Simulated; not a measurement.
# Si2Ni: relaxing cell and atoms, part 3 of 4

The task, for Si2Ni: 4 runs in a chain (relaxing cell and atoms).

DFT LDA, scalar-relativistic, plane waves, PAW. The steps go on from the part before.

**4. Relaxing cell and atoms**

It takes the final geometry of step 2: the cell is strained.

input.yaml

```yaml
crystal:
  lattice:
    - [3.8215436711, 0.0, 0.0]
    - [-1.9107718355, 3.3095539008, 0.0]
    - [0.0, 0.0, 9.1946220095]
  atoms:
    - { symbol: Si, position: [0.6666666667, 0.3333333333, 0.0833279405] }
    - { symbol: Ni, position: [0.0, 0.0, 0.1666666667] }
    - { symbol: Si, position: [0.3333333333, 0.6666666667, 0.2500053928] }
    - { symbol: Si, position: [0.0, 0.0, 0.4166612738] }
    - { symbol: Ni, position: [0.3333333333, 0.6666666667, 0.5] }
    - { symbol: Si, position: [0.6666666667, 0.3333333333, 0.5833387262] }
    - { symbol: Si, position: [0.3333333333, 0.6666666667, 0.7499946072] }
    - { symbol: Ni, position: [0.6666666667, 0.3333333333, 0.8333333333] }
    - { symbol: Si, position: [0.0, 0.0, 0.9166720595] }
scf:
  occupations: { method: methfessel_paxton, width: 0.1 }
output:
  forces: true
  stress: true
  eigenvalues: true
kpoints:
  mp_grid: { grid: [18, 18, 6] }
hamiltonian:
  xc: lda
relax:
  f_tol: 0.005
  adjacent_minimum: "off"
  cell: { stress_tol: 0.03, fix: [a, b, alpha, beta, gamma] }
```

Launch:

```console
> dft run input.yaml --threads 4 --pin off --max-ram 10240MiB --backend cpu --events-out ev --progress --plain --runs-dir out
```

What it wrote:

```text
Warning: RAYON_NUM_THREADS=4 ignored (pool sized by the plan → 4); use --threads N
Engine: dft, x86_64-unknown-linux-gnu
Pseudopotentials: kind: paw
Pseudopotential: Si, paw, valence charge 4, recommended cutoff 420 eV (normal), Si.paw
Pseudopotential: Ni, paw, valence charge 18, recommended cutoff 420 eV (normal), Ni.paw
Functional definition: SPW92
  exchange = slater_x
  correlation = pw_c
Crystal: 9 atoms, lattice volume = 116.290 Å³
Basis set: ecut = 420 eV, 2263 PW (Γ)
Bands: 48, of which v1, the nominal top of the filled ones, is band 39 counted from 1 (38 counted from 0)
Symmetry: 36 space group operations
Space group: R-3m (ITA 166), of the structure as read, at distance tolerance 4.9e-5 Å
k-points: 202 of 1944
Non-local potential: Si, projectors of the file, l = 0: 2, l = 1: 2, l = 2: 2
Non-local potential: Ni, projectors of the file, l = 0: 3, l = 1: 2, l = 2: 3, l = 3: 1
PAW form: soft (Blöchl's): semilocal exchange-correlation on the pseudo side does not see the compensation charge
PAW frozen core: Si, regenerated for the run's functional, and the local potential with it (the file was generated under x = pbe(κ = 0.804, μ = 0.2195149727645171), c = pbe(β = 0.06672455060314922))
PAW frozen core: Ni, regenerated for the run's functional, and the local potential with it (the file was generated under x = pbe(κ = 0.804, μ = 0.2195149727645171), c = pbe(β = 0.06672455060314922))
PAW one-centre angular grid: Si, 110 points (default); XC on 64 Gauss nodes
PAW one-centre angular grid: Ni, 590 points (default); XC on 64 Gauss nodes
Initial density: superposition of atomic densities (neutral atoms: chi_scale 0, normalization atom), corrected by the library's trained network
Initial wavefunctions: pseudopotential atomic-orbital guess
Functional: x = slater, c = lda
SCF iter   1: F=—  HF=-20976.240872 eV  |F-HF|=—  |Δ(HF+E_count)|=         —  Δρ=1.61e-2  dr2=1.52e-1  ethr=1.77e-3  ⟨swp⟩=7.8  Hψ=41989  notcnv=0  defer=6
preconditioner: auto → Kerker (q_TF=auto, 2.553 Å⁻¹)  [metal: Δε(μ)=0.008 eV  Ē_g=7.543 eV  σ=0.100 eV  W_gap=0.07  n_scr=36 (ndim 8)  ℏωp=25.3 eV  f_vac=0.000  D(μ)=2.49/eV (n_scr^D=10)]
SCF iter   2: F=—  HF=-20976.216528 eV  |F-HF|=—  |Δ(HF+E_count)|=   2.43e-2  S|Δr|=    0.00e0  Δρ=4.39e-3  dr2=1.33e-2  ethr=1.95e-4  ⟨swp⟩=2.1  Hψ=15053  notcnv=0  defer=520
SCF iter   3: F=—  HF=-20976.213801 eV  |F-HF|=—  |Δ(HF+E_count)|=   2.73e-3  S|Δr|=    0.00e0  Δρ=1.37e-3  dr2=2.34e-3  ethr=1.70e-5  ⟨swp⟩=1.2  Hψ=10316  notcnv=0  defer=520
SCF iter   4: F=—  HF=-20976.212820 eV  |F-HF|=—  |Δ(HF+E_count)|=   9.80e-4  S|Δr|=    0.00e0  Δρ=3.30e-4  dr2=2.34e-4  ethr=3.00e-6  ⟨swp⟩=2.2  Hψ=14064  notcnv=0  defer=520
SCF iter   5: F=—  HF=-20976.212742 eV  |F-HF|=—  |Δ(HF+E_count)|=   7.81e-5  S|Δr|=    0.00e0  Δρ=1.58e-4  dr2=2.22e-5  ethr=3.00e-7  ⟨swp⟩=2.1  Hψ=14939  notcnv=0  defer=520
SCF iter   6: F=—  HF=-20976.212738 eV  |F-HF|=—  |Δ(HF+E_count)|=   4.13e-6  S|Δr|=    0.00e0  Δρ=1.04e-4  dr2=8.16e-6  ethr=2.85e-8  ⟨swp⟩=2.1  Hψ=14695  notcnv=0  defer=520
SCF iter   7: F=—  HF=-20976.212738 eV  |F-HF|=—  |Δ(HF+E_count)|=   6.84e-7  S|Δr|=    0.00e0  Δρ=1.21e-5  dr2=1.46e-7  ethr=1.05e-8  ⟨swp⟩=2.1  Hψ=11089  notcnv=0  defer=520
SCF iter   8: F=-20976.212737 eV  HF=-20976.212737 eV  |F-HF|=1.61e-8  |Δ(HF+E_count)|=   5.70e-8  S|Δr|=    0.00e0  Δρ=5.66e-6  dr2=3.07e-8  ethr=1.28e-10  ⟨swp⟩=10.3  Hψ=43780  notcnv=0
SCF 1 converged in 8 iterations: F = -20976.212737 eV  dr2 = 3.07e-8
relax step   1: F+E_penalty+E_count = -20976.21273745 eV  Δ(F+E_penalty+E_count) = +0.000e0 eV  max|allowed force component| = 1.462e-1 eV/Å  Δτ_max = 0.0000 Å  P = -1.941 GPa  Ω = 116.290 Å³  fix = [a, b, alpha, beta, gamma]  reactions: a -3.538, b -3.538 GPa  (8 SCF iters, dr2 threshold 1.00e-7 eV, accepted)
Crystal: 9 atoms, lattice volume = 116.349 Å³
Initial density: handed on by an earlier stage of this run
Initial wavefunctions: those handed on with the density
iter 1 solved again at ethr=1.65e-7 eV; its pass at ethr=3.10e-3 eV (dr2=1.29e-4 eV) is discarded
SCF iter   1: F=—  HF=-20976.216139 eV  |F-HF|=—  |Δ(HF+E_count)|=         —  Δρ=3.97e-4  dr2=1.52e-4  ethr=1.65e-7  ⟨swp⟩=2.6  Hψ=43482  notcnv=0
preconditioner: auto → Kerker (q_TF=auto, 2.552 Å⁻¹)  [metal: Δε(μ)=0.010 eV  Ē_g=7.558 eV  σ=0.100 eV  W_gap=0.09  n_scr=36 (ndim 8)  ℏωp=25.3 eV  f_vac=0.000  D(μ)=2.55/eV (n_scr^D=10)]
SCF iter   2: F=—  HF=-20976.216104 eV  |F-HF|=—  |Δ(HF+E_count)|=   3.46e-5  S|Δr|=    0.00e0  Δρ=2.18e-4  dr2=5.67e-5  ethr=1.65e-7  ⟨swp⟩=1.1  Hψ=9773  notcnv=0
SCF iter   3: F=—  HF=-20976.216084 eV  |F-HF|=—  |Δ(HF+E_count)|=   1.99e-5  S|Δr|=    0.00e0  Δρ=5.65e-5  dr2=2.64e-6  ethr=7.27e-8  ⟨swp⟩=2.0  Hψ=14588  notcnv=0
SCF iter   4: F=-20976.216084 eV  HF=-20976.216084 eV  |F-HF|=2.08e-7  |Δ(HF+E_count)|=   7.26e-7  S|Δr|=    0.00e0  Δρ=1.63e-5  dr2=2.51e-7  ethr=1.15e-9  ⟨swp⟩=7.0  Hψ=42810  notcnv=0
SCF 2 converged in 4 iterations: F = -20976.216084 eV  dr2 = 2.51e-7
relax step   2: F+E_penalty+E_count = -20976.21608355 eV  Δ(F+E_penalty+E_count) = -3.346e-3 eV  max|allowed force component| = 8.850e-2 eV/Å  Δτ_max = 0.0043 Å  P = -2.044 GPa  Ω = 116.349 Å³  energy of the carried Pulay correction = -3.100e-5 eV  fix = [a, b, alpha, beta, gamma]  reactions: a -3.445, b -3.445 GPa  (4 SCF iters, dr2 threshold 9.00e-7 eV, accepted)
Crystal: 9 atoms, lattice volume = 116.440 Å³
iter 1 solved again at ethr=3.93e-7 eV; its pass at ethr=3.10e-3 eV (dr2=3.07e-4 eV) is discarded
SCF iter   1: F=—  HF=-20976.218143 eV  |F-HF|=—  |Δ(HF+E_count)|=         —  Δρ=6.10e-4  dr2=3.59e-4  ethr=3.93e-7  ⟨swp⟩=2.6  Hψ=44320  notcnv=0
preconditioner: auto → Kerker (q_TF=auto, 2.552 Å⁻¹)  [metal: Δε(μ)=0.012 eV  Ē_g=7.552 eV  σ=0.100 eV  W_gap=0.10  n_scr=36 (ndim 8)  ℏωp=25.3 eV  f_vac=0.000  D(μ)=2.53/eV (n_scr^D=10)]
SCF iter   2: F=—  HF=-20976.218061 eV  |F-HF|=—  |Δ(HF+E_count)|=   8.11e-5  S|Δr|=    0.00e0  Δρ=3.35e-4  dr2=1.35e-4  ethr=3.93e-7  ⟨swp⟩=1.1  Hψ=9769  notcnv=0
SCF iter   3: F=—  HF=-20976.218015 eV  |F-HF|=—  |Δ(HF+E_count)|=   4.68e-5  S|Δr|=    0.00e0  Δρ=8.82e-5  dr2=6.41e-6  ethr=1.72e-7  ⟨swp⟩=2.0  Hψ=14588  notcnv=0
SCF iter   4: F=-20976.218012 eV  HF=-20976.218013 eV  |F-HF|=4.91e-7  |Δ(HF+E_count)|=   1.74e-6  S|Δr|=    0.00e0  Δρ=2.50e-5  dr2=6.07e-7  ethr=1.15e-9  ⟨swp⟩=7.4  Hψ=46242  notcnv=0
SCF 3 converged in 4 iterations: F = -20976.218012 eV  dr2 = 6.07e-7
relax step   3: F+E_penalty+E_count = -20976.21801247 eV  Δ(F+E_penalty+E_count) = -1.929e-3 eV  max|allowed force component| = 8.613e-4 eV/Å  Δτ_max = 0.0066 Å  P = -2.186 GPa  Ω = 116.440 Å³  energy of the carried Pulay correction = -7.879e-5 eV  fix = [a, b, alpha, beta, gamma]  reactions: a -3.295, b -3.295 GPa  (4 SCF iters, dr2 threshold 9.00e-7 eV, accepted)
Crystal: 9 atoms, lattice volume = 116.451 Å³
iter 1 solved again at ethr=8.13e-10 eV; its pass at ethr=3.10e-3 eV (dr2=6.34e-7 eV) is discarded
SCF iter   1: F=—  HF=-20976.218008 eV  |F-HF|=—  |Δ(HF+E_count)|=         —  Δρ=2.13e-5  dr2=7.32e-7  ethr=8.13e-10  ⟨swp⟩=2.1  Hψ=43076  notcnv=0
preconditioner: auto → Kerker (q_TF=auto, 2.552 Å⁻¹)  [metal: Δε(μ)=0.013 eV  Ē_g=7.552 eV  σ=0.100 eV  W_gap=0.11  n_scr=36 (ndim 8)  ℏωp=25.3 eV  f_vac=0.000  D(μ)=2.53/eV (n_scr^D=10)]
SCF iter   2: F=—  HF=-20976.218008 eV  |F-HF|=—  |Δ(HF+E_count)|=   1.38e-7  S|Δr|=    0.00e0  Δρ=1.34e-5  dr2=3.12e-7  ethr=8.13e-10  ⟨swp⟩=1.0  Hψ=9701  notcnv=0
SCF iter   3: F=—  HF=-20976.218008 eV  |F-HF|=—  |Δ(HF+E_count)|=   9.17e-8  S|Δr|=    0.00e0  Δρ=6.77e-6  dr2=4.41e-8  ethr=4.00e-10  ⟨swp⟩=2.0  Hψ=14566  notcnv=0
SCF iter   4: F=—  HF=-20976.218008 eV  |F-HF|=—  |Δ(HF+E_count)|=   5.34e-9  S|Δr|=    0.00e0  Δρ=1.57e-6  dr2=4.14e-9  ethr=5.66e-11  ⟨swp⟩=2.3  Hψ=12700  notcnv=0
SCF iter   5: F=-20976.218008 eV  HF=-20976.218008 eV  |F-HF|=8.00e-11  |Δ(HF+E_count)|=  4.87e-10  S|Δr|=    0.00e0  Δρ=4.38e-7  dr2=2.11e-10  ethr=3.04e-12  ⟨swp⟩=4.0  Hψ=31690  notcnv=0
SCF 4 converged in 5 iterations: F = -20976.218008 eV  dr2 = 2.11e-10
relax step   4: F+E_penalty+E_count = -20976.21800817 eV  Δ(F+E_penalty+E_count) = +4.303e-6 eV  max|allowed force component| = 6.466e-5 eV/Å  Δτ_max = 0.0000 Å  P = -2.200 GPa  Ω = 116.451 Å³  energy of the carried Pulay correction = -8.454e-5 eV  fix = [a, b, alpha, beta, gamma]  reactions: a -3.300, b -3.300 GPa  (5 SCF iters, dr2 threshold 2.37e-9 eV, accepted)
Initial wavefunctions: pseudopotential atomic-orbital guess (no wavefunctions were taken with the density)
iter 1 solved again at ethr=3.42e-6 eV; its pass at ethr=3.10e-3 eV (dr2=2.67e-3 eV) is discarded
SCF iter   1: F=—  HF=-20976.218101 eV  |F-HF|=—  |Δ(HF+E_count)|=         —  Δρ=8.60e-5  dr2=1.83e-7  ethr=3.42e-6  ⟨swp⟩=2.7  Hψ=61795  notcnv=0
eigensolver tolerance schedule: the retry pair's looser diagonalisation over-reported the residual by 14592.12 of it (diagonalisation noise at an unbounded share of the residual, at the tolerance the schedule requests for it); recorded, not acted on — ethr = c·dr2/N_el stays at c = 1.0e-1
SCF iter   2: F=—  HF=-20976.218103 eV  |F-HF|=—  |Δ(HF+E_count)|=   1.58e-6  S|Δr|=    0.00e0  Δρ=4.36e-5  dr2=4.62e-8  ethr=2.35e-10  ⟨swp⟩=3.1  Hψ=23636  notcnv=0
SCF iter   3: F=—  HF=-20976.218104 eV  |F-HF|=—  |Δ(HF+E_count)|=   1.31e-6  S|Δr|=    0.00e0  Δρ=2.87e-6  dr2=5.80e-9  ethr=5.93e-11  ⟨swp⟩=1.0  Hψ=9706  notcnv=0
SCF iter   4: F=—  HF=-20976.218104 eV  |F-HF|=—  |Δ(HF+E_count)|=  9.09e-10  S|Δr|=    0.00e0  Δρ=5.16e-7  dr2=1.70e-10  ethr=7.44e-12  ⟨swp⟩=2.0  Hψ=11884  notcnv=0
SCF iter   5: F=-20976.218104 eV  HF=-20976.218104 eV  |F-HF|=7.28e-12  |Δ(HF+E_count)|=  7.28e-11  S|Δr|=    0.00e0  Δρ=1.07e-7  dr2=9.77e-12  ethr=1.00e-12  ⟨swp⟩=7.1  Hψ=40389  notcnv=0
SCF 5 converged in 5 iterations: F = -20976.218104 eV  dr2 = 9.77e-12
relax step   5: F+E_penalty+E_count = -20976.21810400 eV  Δ(F+E_penalty+E_count) = -9.583e-5 eV  max|allowed force component| = 7.444e-5 eV/Å  Δτ_max = 0.0000 Å  P = -2.200 GPa  Ω = 116.451 Å³  fix = [a, b, alpha, beta, gamma]  reactions: a -3.301, b -3.301 GPa  stress off target by 2.88e-3 GPa on what of the cell is left free  SCF on the basis re-selected at this cell (its energy is not comparable with the rows above)  (5 SCF iters)
basis re-selected at this cell: Δ(F+E_penalty+E_count) = -9.583e-5 eV, ΔP = +0.001 GPa vs the last step (what re-selecting the basis moved, of the pressure what is left beyond the Pulay correction that the steps carried, after the strain that the cell walked since its last selection, with what the two solves' SCF thresholds leave and, on support functions, any second-order correction that the steps lacked; it is no measure of the basis error at this ecutwfc). This SCF's stress stands 2.88e-3 GPa from its target on what of the cell is left free (relax.cell.stress_tol is 3.00e-2 GPa) and its largest allowed force component is 7.44e-5 eV/Å (relax.f_tol is 5.00e-3 eV/Å): within both
SCF converged after 5 iterations
Stability not checked: this state was not tested for a lower state beside it, because cold or Methfessel-Paxton smearing, or corrected tetrahedra, fill the levels in a way that the test cannot read (fill_not_monotonic; see scf.lower_state_search)
Free energy (F): -20976.218104 eV
Harris-Foulkes:  -20976.218104 eV  (|F-HF|=7.28e-12)
Internal energy: -20976.217895 eV  (E = F + TS)
E sigma→0 (E₀):  -20976.218052 eV
Entropy (-TS):   -0.000209 eV (-0.023 meV/atom)
Fermi energy:    13.310128 eV
--- Per-component energies (eV) ---
  E_band       = -1025.040120
  E_kinetic    = 1119.056644
  E_local      = -14671.452150  (includes V_loc(G=0)·N_el)
  E_nonlocal   = 2055.605764
  E_hartree    = 6339.047232
  E_xc         = -597.592560
  E_vxc        = -631.228953  (∫ρ·V_xc dr)
  E_paw        = -7595.130026  (= ΣΔE_a)
  E_vpaw       = -1575.117438  (= ΣTr[D̂ρ^β])
  E_aug_tail   = 0.001343  (compensation charges beyond the density's cutoff)
  E_ewald      = -7627.562487
  E_core_change = 1.808346  (= ΣΔE_core)
  E_smearing   = -0.000209  (= −TS)
  E_closure    = -0.000000  (closes the sum)
  Σ components = -20976.218104   (vs F -20976.218104, Δ=0.00e0)
--- Forces (eV/Å), atoms counted from 1 ---
  atom   1  Si     0.00000000     0.00000000    -0.00007444
  atom   2  Ni     0.00000000    -0.00000000     0.00000000
  atom   3  Si    -0.00000000    -0.00000000     0.00007444
  atom   4  Si     0.00000000     0.00000000    -0.00007444
  atom   5  Ni     0.00000000     0.00000000     0.00000000
  atom   6  Si    -0.00000000    -0.00000000     0.00007444
  atom   7  Si     0.00000000     0.00000000    -0.00007444
  atom   8  Ni     0.00000000     0.00000000     0.00000000
  atom   9  Si    -0.00000000    -0.00000000     0.00007444
  max |Σ_I F_I| component: 8.64e-17 eV/Å
--- Stress (GPa, compression-positive) ---
       -3.300706      -0.000000       0.000000
       -0.000000      -3.300706       0.000000
        0.000000       0.000000       0.002875
  P = ⅓ Tr σ = -2.1995 GPa (-21.995 kbar)
--- Band table (eV; the first three rows and the last of 202) ---
  k-point 0: bands = ["-90.5739", "-90.5739", "-90.5739", "-51.4081", "-51.4081", "-51.4081", "-51.4081", "-51.4079", "-51.4079", "-51.4028", "-51.4028", "-51.4019", "-0.6745", "0.9854", "0.9854", "5.3315", "5.3315", "7.9505", "7.9505", "8.0146", "8.2996", "8.2996", "8.2996", "8.2996", "9.6698", "9.6698", "9.6698", "9.6698", "9.6977", "9.6977", "10.0395", "10.0395", "12.4859", "12.4859", "12.4859", "12.4859", "13.0363", "14.6359", "14.6359", "15.0104", "15.0104", "15.1759", "15.3367", "15.3367", "15.3367", "15.3367", "15.4606", "15.4606"]
  k-point 1: bands = ["-90.5739", "-90.5739", "-90.5739", "-51.4081", "-51.4081", "-51.4081", "-51.4081", "-51.4080", "-51.4080", "-51.4030", "-51.4026", "-51.4020", "-0.6271", "0.4891", "1.5548", "4.5635", "6.0623", "7.9246", "7.9656", "7.9656", "8.2348", "8.2348", "8.3421", "8.3421", "9.6190", "9.6190", "9.6879", "9.6879", "9.7025", "9.7579", "9.7579", "10.5358", "12.1266", "12.1266", "12.8988", "12.8988", "13.0365", "14.4245", "14.4331", "14.6852", "14.6852", "14.7790", "15.1733", "15.1733", "15.5756", "15.5756", "15.7962", "15.7962"]
  k-point 2: bands = ["-90.5739", "-90.5739", "-90.5739", "-51.4081", "-51.4081", "-51.4080", "-51.4080", "-51.4080", "-51.4080", "-51.4031", "-51.4024", "-51.4021", "-0.4854", "0.0754", "2.1716", "3.8143", "6.7134", "7.6643", "8.0091", "8.0091", "8.1554", "8.1554", "8.3637", "8.3637", "9.5088", "9.6104", "9.6104", "9.6620", "9.6620", "9.8503", "9.8503", "11.1978", "11.8686", "11.8686", "12.7651", "13.3352", "13.3352", "13.8538", "14.1668", "14.2306", "14.2306", "14.8542", "15.0793", "15.0793", "15.8817", "15.8817", "15.8927", "16.1850"]
  k-point 201: bands = ["-90.5739", "-90.5739", "-90.5739", "-51.4087", "-51.4087", "-51.4087", "-51.4085", "-51.4085", "-51.4085", "-51.4024", "-51.4024", "-51.4024", "3.5911", "3.5911", "3.5911", "3.8866", "3.8866", "3.8866", "7.1257", "7.1257", "7.1257", "7.2225", "7.2225", "7.2225", "9.0477", "9.0477", "9.0477", "9.5739", "9.5739", "9.5739", "9.7831", "9.7831", "9.7831", "10.2767", "10.2767", "10.2767", "10.9938", "10.9938", "10.9938", "15.0801", "15.0801", "15.0801", "15.5712", "15.5712", "15.5712", "18.8411", "18.8411", "18.8411"]
--- Relaxed structure (4 steps of the walk, 4 accepted, 1 SCFs on fresh bases) ---
  F+E_penalty+E_count = -20976.21810400 eV   max|allowed force component| = 7.444e-5 eV/Å   (the final SCF, on the basis selected at the relaxed cell)
  cell:  # Å, volume = 116.4506 Å³
    - [3.821543671074456, -2.8867542555361356e-11, 3.231134441935653e-82]
    - [-1.910771835512228, 3.3095539008365558, 1.2018089341274628e-84]
    - [7.774099267915119e-82, 4.5217670310778597e-82, 9.207323140558001]
  atoms:
    - { symbol: Si, position: [0.6666666666666667, 0.33333333333333326, 0.08450763102118722] }
    - { symbol: Ni, position: [1.947306401866129e-34, 6.061774746918034e-36, 0.1666666666666667] }
    - { symbol: Si, position: [0.33333333333333326, 0.6666666666666666, 0.24882570231214626] }
    - { symbol: Si, position: [1.624964746038226e-20, 6.06445099256413e-20, 0.41784096435452056] }
    - { symbol: Ni, position: [0.33333333333333326, 0.6666666666666666, 0.5] }
    - { symbol: Si, position: [0.6666666666666667, 0.33333333333333326, 0.5821590356454797] }
    - { symbol: Si, position: [0.33333333333333326, 0.6666666666666666, 0.7511742976878539] }
    - { symbol: Ni, position: [0.6666666666666667, 0.33333333333333326, 0.8333333333333335] }
    - { symbol: Si, position: [-1.624964746038211e-20, -6.064450992564088e-20, 0.915492368978813] }
```

Run time: 63 s. Hardware: 4 threads of Intel Xeon Platinum 8175M at 2.50GHz (Skylake/Cascade Lake), shared host; peak memory 1.1 GiB.

Step by step:

```csv
step,energy from step 1 (eV/cell),largest force component (eV/Å),pressure (GPa),volume (Å³)
1,0.0000,0.1462,-1.94,116.29
2,-0.0033,0.0885,-2.04,116.35
3,-0.0053,0.0009,-2.19,116.44
4,-0.0053,0.0001,-2.20,116.45
5,-0.0054,0.0001,-2.20,116.45
```

Step 1 is the start. Step 5 repeats the geometry before it on a plane-wave basis chosen anew for that cell, so its energy need not be comparable with the rows above.

|  | before | after | change |
| --- | --- | --- | --- |
| a (Å) | 3.822 | 3.822 | 0.0 % |
| b (Å) | 3.822 | 3.822 | 0.0 % |
| c (Å) | 9.195 | 9.207 | +0.1 % |
| volume (Å³/atom) | 12.92 | 12.94 | +0.1 % |
| shortest distance (Å) | 2.299 | 2.313 | +0.6 % |
| space group (0.01 Å) | R-3m | R-3m | same |

Forces and stress were held to the start's 36 operations: a distortion of lower symmetry was not tested.

(Part 3 of 4 ends here.)
